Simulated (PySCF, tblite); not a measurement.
**C5H6BrFSi: geometry, infrared bands and NMR shifts**

What infrared bands and NMR shifts should C5H6BrFSi (`C#C[Si@](F)(Br)C(=C)C`) show?

Computed with tblite 0.8.0 and PySCF 2.14.0, with density-fitted response routines of our own, on a single molecule in the gas phase. Atoms are numbered from 0 throughout.

## Step 1: The molecule as given

14 atoms, charge 0, multiplicity 1; geometry from: force field or distance geometry start.

Bonds of the start (Å): C0–C1 1.22, C1–Si2 1.81, Si2–F3 1.67, Si2–Br4 2.26, Si2–C5 1.86, C5–C6 1.33, C5–C7 1.47, C0–H8 1.07, C6–H9 1.09, C6–H10 1.10, C7–H11 1.12, C7–H12 1.10, C7–H13 1.13.

## Step 2: Optimising the geometry with GFN2-xTB

The job: settings as JSON, then the geometry in Å.

```
{"job": {"kind": "relax", "xc": "GFN2-xTB", "basis": "xTB"}, "charge": 0, "multiplicity": 1}
C      3.100500     0.073600    -0.873600
C      1.911200    -0.180600    -0.954000
Si     0.151800    -0.608800    -1.038500
F      0.002300    -2.266800    -1.198900
Br    -0.885100     0.484100    -2.722100
C     -0.677400    -0.082400     0.538600
C     -0.549200    -0.912000     1.564800
C     -1.392700     1.204700     0.589900
H      4.142600     0.308600    -0.789900
H     -0.980100    -0.733300     2.552700
H      0.007100    -1.856400     1.451500
H     -2.488100     0.985100     0.697000
H     -1.042300     1.852300     1.402500
H     -1.301300     1.731400    -0.402200
```

Run with:

```
OMP_NUM_THREADS=1 python probes_run.py task.json out
```

This one command runs all jobs of the session in turn.

Log:

```text
step      E/eV     max force
  0    -660.86891    2.522
  1    -660.92947    4.808
  2    -660.99765    2.079
  3    -661.04111    0.445
  4    -661.05458    0.369
  5    -661.07937    0.789
  6    -661.08863    0.403
  7    -661.09935    0.303
  8    -661.11292    0.498
  9    -661.12261    0.434
 10    -661.12759    0.160
 11    -661.13071    0.153
 12    -661.13356    0.266
 13    -661.13578    0.202
 14    -661.13718    0.094
 15    -661.13834    0.106
 16    -661.13973    0.213
 17    -661.14127    0.221
 18    -661.14237    0.112
 19    -661.14284    0.047
 20    -661.14307    0.057
 21    -661.14330    0.069
 22    -661.14356    0.060
 23    -661.14381    0.052
 24    -661.14402    0.033
 25    -661.14421    0.043
 26    -661.14446    0.057
 27    -661.14480    0.067
 28    -661.14518    0.062
 29    -661.14554    0.070
 30    -661.14590    0.058
 31    -661.14635    0.089
 32    -661.14692    0.106
 33    -661.14754    0.083
 34    -661.14808    0.068
 35    -661.14850    0.064
 36    -661.14894    0.070
 37    -661.14951    0.082
 38    -661.15011    0.091
 39    -661.15064    0.078
 40    -661.15115    0.056
 41    -661.15167    0.073
 42    -661.15215    0.078
 43    -661.15252    0.065
 44    -661.15273    0.056
 45    -661.15286    0.027
 46    -661.15299    0.033
 47    -661.15315    0.076
 48    -661.15337    0.077
 49    -661.15360    0.061
 50    -661.15381    0.041
 51    -661.15405    0.049
 52    -661.15431    0.087
 53    -661.15462    0.092
 54    -661.15491    0.054
 55    -661.15518    0.045
 56    -661.15545    0.056
 57    -661.15572    0.078
 58    -661.15596    0.069
 59    -661.15622    0.052
 60    -661.15663    0.065
 61    -661.15741    0.111
 62    -661.15865    0.190
 63    -661.15999    0.261
 64    -661.15107    0.489
 65    -661.16205    0.148
 66    -661.16268    0.084
 67    -661.16476    0.202
 68    -661.16599    0.220
 69    -661.17241    0.183
 70    -661.17387    0.158
 71    -661.17705    0.191
 72    -661.17912    0.138
 73    -661.18254    0.195
 74    -661.18366    0.146
 75    -661.18588    0.131
 76    -661.18771    0.165
 77    -661.18985    0.104
 78    -661.19287    0.131
 79    -661.19549    0.148
 80    -661.19737    0.156
 81    -661.19933    0.109
 82    -661.20165    0.125
 83    -661.20460    0.167
 84    -661.20604    0.126
 85    -661.20734    0.103
 86    -661.20842    0.096
 87    -661.21000    0.084
 88    -661.21117    0.076
 89    -661.21186    0.054
 90    -661.21221    0.070
 91    -661.21271    0.059
 92    -661.21339    0.056
 93    -661.21420    0.064
 94    -661.21474    0.074
 95    -661.21515    0.062
 96    -661.21547    0.050
 97    -661.21578    0.054
 98    -661.21602    0.047
 99    -661.21620    0.036
100    -661.21631    0.032
101    -661.21641    0.026
102    -661.21648    0.027
103    -661.21655    0.023
104    -661.21662    0.032
105    -661.21673    0.045
106    -661.21689    0.048
107    -661.21706    0.040
108    -661.21718    0.025
109    -661.21727    0.032
110    -661.21736    0.031
111    -661.21749    0.025
112    -661.21758    0.025
113    -661.21763    0.019
114    -661.21766    0.015
115    -661.21769    0.019
116    -661.21775    0.021
117    -661.21781    0.021
118    -661.21786    0.017
119    -661.21791    0.016
120    -661.21796    0.024
121    -661.21807    0.035
122    -661.21826    0.037
123    -661.21850    0.035
124    -661.21871    0.031
125    -661.21885    0.037
126    -661.21895    0.040
127    -661.21907    0.047
128    -661.21929    0.045
129    -661.21993    0.063
130    -661.22107    0.090
131    -661.22211    0.074
132    -661.22257    0.069
133    -661.22277    0.074
134    -661.22301    0.118
135    -661.22317    0.026
136    -661.22326    0.039
137    -661.22337    0.031
138    -661.22344    0.017
139    -661.22351    0.020
140    -661.22357    0.016
141    -661.22361    0.020
142    -661.22365    0.015
143    -661.22370    0.017
144    -661.22373    0.016
145    -661.22376    0.024
146    -661.22380    0.020
147    -661.22389    0.028
148    -661.22396    0.027
149    -661.22404    0.026
150    -661.22411    0.026
151    -661.22419    0.024
152    -661.22432    0.025
153    -661.22451    0.043
154    -661.22473    0.059
155    -661.22492    0.053
156    -661.22502    0.062
157    -661.22509    0.041
158    -661.22515    0.016
159    -661.22517    0.013
160    -661.22518    0.010
```

Along the way: (not every step is listed) (the energy doesn't fall at every step)

```csv
step,energy from step 0 (eV),largest force (eV/Å)
0,0.0000,2.5225
1,-0.0606,4.8077
2,-0.1287,2.0788
3,-0.1722,0.4454
4,-0.1857,0.3687
5,-0.2105,0.7887
6,-0.2197,0.4032
7,-0.2304,0.3032
8,-0.2440,0.4984
22,-0.2746,0.0602
36,-0.2800,0.0700
50,-0.2849,0.0412
64,-0.2822,0.4885
78,-0.3240,0.1314
92,-0.3445,0.0561
106,-0.3480,0.0482
120,-0.3490,0.0239
134,-0.3541,0.1184
148,-0.3551,0.0266
155,-0.3560,0.0533
156,-0.3561,0.0624
157,-0.3562,0.0410
158,-0.3562,0.0163
159,-0.3563,0.0128
160,-0.3563,0.0100
```

Close pairs (by a distance rule), those that changed most:

```csv
bond,before (Å),after (Å),change (Å)
Si2–F3,1.672,1.607,-0.065
Si2–Br4,2.259,2.220,-0.039
C7–H13,1.127,1.090,-0.037
C7–H11,1.122,1.090,-0.032
C1–Si2,1.813,1.842,+0.029
C5–C7,1.473,1.498,+0.025
C6–H10,1.102,1.077,-0.025
C0–H8,1.072,1.052,-0.020
```

The next job starts from the end point, and lists it.

## Step 3: Harmonic vibrations with GFN2-xTB

The job: settings as JSON, then the geometry in Å.

```
{"job": {"kind": "ir", "xc": "GFN2-xTB", "basis": "xTB"}, "charge": 0, "multiplicity": 1}
C      2.947279     0.492638    -1.296012
C      1.883050    -0.037601    -1.122749
Si     0.217889    -0.790566    -0.890870
F      0.390785    -2.387930    -0.840977
Br    -0.979343    -0.403519    -2.719785
C     -0.687987    -0.192606     0.640454
C     -1.001818    -1.028462     1.622323
C     -1.032167     1.264651     0.691062
H      3.888056     0.940009    -1.442767
H     -1.523667    -0.693675     2.505521
H     -0.755033    -2.076353     1.585289
H     -1.667456     1.534420    -0.152819
H     -1.553864     1.510780     1.613045
H     -0.126402     1.867741     0.626194
```

Log:

```text
mode    cm-1     km/mol
  1      29.2      0.17
  2      70.6      0.06
  3      82.0      1.83
  4      93.4      2.01
  5     148.5      2.44
  6     162.8     11.23
  7     167.5     18.60
  8     257.2     13.05
  9     268.7     35.65
 10     298.6      9.00
 11     344.0     12.90
 12     398.8     21.37
 13     450.9     85.86
 14     632.2     67.08
 15     676.0      2.65
 16     685.4     18.10
 17     686.7     69.14
 18     738.0    139.90
 19     834.6    224.83
 20     919.0     29.24
 21     969.5     14.07
 22    1019.8     19.13
 23    1044.9      0.52
 24    1227.1      2.46
 25    1405.8      7.08
 26    1423.4      2.40
 27    1480.2      8.41
 28    1485.3      4.95
 29    1680.8      9.41
 30    2214.7     56.95
 31    2996.6     21.77
 32    3010.6     22.76
 33    3036.0     26.98
 34    3083.0     33.07
 35    3117.7     26.47
 36    3362.3      0.51
```

Which atoms move in the most intense modes:

```csv
cm⁻¹,km/mol,atoms
269,35.6,C1 71 %
451,85.9,"Si2 40 %, C5 18 %"
632,67.1,"Si2 27 %, C5 14 %, C0 11 %"
687,69.1,"H8 53 %, H10 15 %, H9 13 %, C0 10 %"
738,139.9,"Si2 51 %, C0 15 %"
835,224.8,"F3 50 %, Si2 47 %"
2215,57.0,"C1 57 %, C0 34 %"
3083,33.1,"H9 82 %, H10 13 %"
```

## Step 4: Nuclear shieldings: PBE0/pcSseg-1

Same as in step 3 but for these lines:

```diff
@@ -1,2 +1,2 @@
-{"job": {"kind": "ir", "xc": "GFN2-xTB", "basis": "xTB"}, "charge": 0, "multiplicity": 1}
+{"job": {"kind": "nmr", "xc": "PBE0", "basis": "pcSseg-1"}, "charge": 0, "multiplicity": 1}
 C      2.947279     0.492638    -1.296012
```

Level: GIAO PBE0/pcSseg-1 NMR shielding, non-relativistic, gas phase.

Log:

```text
coarse grid: 59776 points
cycle   1  E = -3156.5066915058  dE = -3.097e-01  |g| = 9.454e-01  |ddm| = 3.717e+00
cycle   2  E = -3156.4581896529  dE =  4.850e-02  |g| = 9.603e-01  |ddm| = 1.225e+00
cycle   3  E = -3156.5977366414  dE = -1.395e-01  |g| = 2.382e-01  |ddm| = 8.019e-01
cycle   4  E = -3156.6052909489  dE = -7.554e-03  |g| = 6.359e-02  |ddm| = 1.797e-01
cycle   5  E = -3156.6060513046  dE = -7.604e-04  |g| = 2.174e-02  |ddm| = 6.374e-02
cycle   6  E = -3156.6061490423  dE = -9.774e-05  |g| = 8.789e-03  |ddm| = 2.112e-02
cycle   7  E = -3156.6061681312  dE = -1.909e-05  |g| = 2.368e-03  |ddm| = 7.762e-03
cycle   8  E = -3156.6061693132  dE = -1.182e-06  |g| = 9.180e-04  |ddm| = 2.105e-03
final grid: 124880 points
cycle   9  E = -3156.6061805333  dE =  4.259e-07  |g| = 1.650e-03  |ddm| = 2.348e-03
cycle  10  E = -3156.6061786527  dE =  1.881e-06  |g| = 3.193e-03  |ddm| = 3.267e-03
cycle  11  E = -3156.6061811761  dE = -2.523e-06  |g| = 3.465e-04  |ddm| = 2.151e-03
cycle  12  E = -3156.6061812062  dE = -3.013e-08  |g| = 5.086e-05  |ddm| = 2.810e-04
cycle  13  E = -3156.6061812069  dE = -6.535e-10  |g| = 9.414e-06  |ddm| = 4.843e-05
converged SCF energy = -3156.6061812069

GIAO shielding tensors (ppm)
atom      isotropic    diamagn.    paramagn.     s11        s22        s33       span
  0 C       82.835     259.730    -176.895      0.614      6.234    241.657    241.043
  1 C      100.197     260.263    -160.065      0.696      8.173    291.723    291.027
  2 Si     364.868     877.391    -512.523    319.984    376.070    398.549     78.565
  3 F      321.929     467.717    -145.788    284.050    323.953    357.784     73.735
  4 Br    2489.118    3125.278    -636.160   2162.292   2437.837   2867.223    704.931
  5 C       38.506     265.306    -226.800    -71.855     27.266    160.106    231.961
  6 C       49.033     252.026    -202.992    -66.272     58.642    154.729    221.001
  7 C      163.205     247.132     -83.928    150.677    153.018    185.919     35.242
  8 H       29.514      32.556      -3.042     24.466     24.583     39.493     15.027
  9 H       25.484      30.389      -4.905     22.251     24.803     29.399      7.148
 10 H       25.743      30.555      -4.812     22.183     23.744     31.303      9.120
 11 H       29.494      29.483       0.011     24.131     30.749     33.602      9.471
 12 H       29.859      30.100      -0.241     25.958     27.964     35.655      9.697
 13 H       29.639      30.490      -0.851     25.223     29.128     34.567      9.344
```

Wall time 65 s (1 thread of Arm Neoverse N1, shared host); peak memory 1 GiB.

The references, computed at this level on geometries of the same kind, shield at (ppm): 1H TMS 31.72, 13C TMS 186.9, 29Si TMS 349.2, 19F CFCl3 170.9, 79Br HBr 2622. Their shielding less the atom's gives the shift. The references are single molecules in the gas phase, so shifts against H2O, NH3, PH3, H3PO4 or CFCl3 are not on the usual liquid scales and can be off by tens of ppm. Atoms listed in one row are averaged.

```csv
atoms,environment,σ (ppm),δ (ppm),δ scaled to CDCl3
C5,fully substituted alkene carbon,38.5,148.4,142.9
C6,terminal =CH2 carbon,49.0,137.9,132.7
C0,terminal alkyne carbon,82.8,104.1,99.7
C1,alkyne carbon,100.2,86.7,82.7
C7,allylic methyl carbon,163.2,23.7,21.2
H9,hydrogen on a terminal =CH2 carbon,25.48,6.23,5.98
H10,hydrogen on a terminal =CH2 carbon,25.74,5.97,5.74
H8,hydrogen on a terminal alkyne carbon,29.51,2.20,2.18
"H11, H12, H13",hydrogen on an allylic methyl carbon,29.66,2.05,2.04
Si2,"silicon bonded to 2 C, Br, F",364.9,-15.7,–
F3,fluorine bonded to Si,321.9,-151.0,–
Br4,bromine bonded to Si,2489,133,–
```

The scaled column applies a straight-line fit of computed shieldings to shifts measured in CDCl3, with any fitted terms for Cl, Br or S neighbours, and one for carbons that bear F (root-mean-square error 0.16 ppm for H, 1.9 ppm for C).

The run also stored atomic charges by several schemes (e):

```csv
atoms,Mulliken,IAO,Hirshfeld,ESP fit
C0,-0.15,-0.15,-0.06,-0.43
C1,-0.20,-0.36,-0.16,0.11
Si2,1.29,1.27,0.44,0.10
F3,-0.39,-0.52,-0.19,-0.16
Br4,-0.37,-0.25,-0.10,-0.07
C5,-0.63,-0.27,-0.08,0.22
C6,-0.07,-0.28,-0.08,-0.40
C7,-0.19,-0.42,-0.12,-0.56
```

Mayer bond orders: C0–C1 2.53, C1–Si2 0.91, Si2–F3 0.97, Si2–Br4 0.92, Si2–C5 0.86, C5–C6 1.97, C5–C7 1.04.

## Step 5: Summary of results

| quantity | value |
| --- | --- |
| strongest single infrared mode (GFN2-xTB) | 835 cm⁻¹, 225 km/mol |
| zero-point energy (GFN2-xTB) | 57.9 kcal/mol |
| 13C shifts against TMS (PBE0/pcSseg-1) | 148.4, 137.9, 104.1, 86.7, 23.7 ppm |
| 1H shifts against TMS (PBE0/pcSseg-1, means over atoms taken as alike) | 6.23, 5.97, 2.20, 2.05 ppm |
| 29Si shifts against TMS (PBE0/pcSseg-1) | -15.7 ppm |
| 19F shifts against CFCl3 (PBE0/pcSseg-1) | -151.0 ppm |
| 79Br shifts against HBr (PBE0/pcSseg-1) | 133 ppm |

In words: Relaxing lowered the energy by 0.356 eV in 160 steps; the close pair that moved most is Si2–F3, from 1.672 to 1.607 Å. All 36 modes are real, so the xTB geometry is a minimum. The strongest single mode, at 835 cm⁻¹, moves mainly F3 and Si2. GFN2-xTB is a fitted tight-binding method: band positions and strengths are rough. Its intensities can rank the bands wrongly. C5 (fully substituted alkene carbon) lies farthest downfield among carbon, at 148.4 ppm; the olefinic region. At PBE0/pcSseg-1: Shielding is most anisotropic at Br4 (span 705 ppm, paramagnetic term -636 ppm). Spin-orbit coupling is left out, which matters for shieldings and couplings at and beside the heavy atoms.
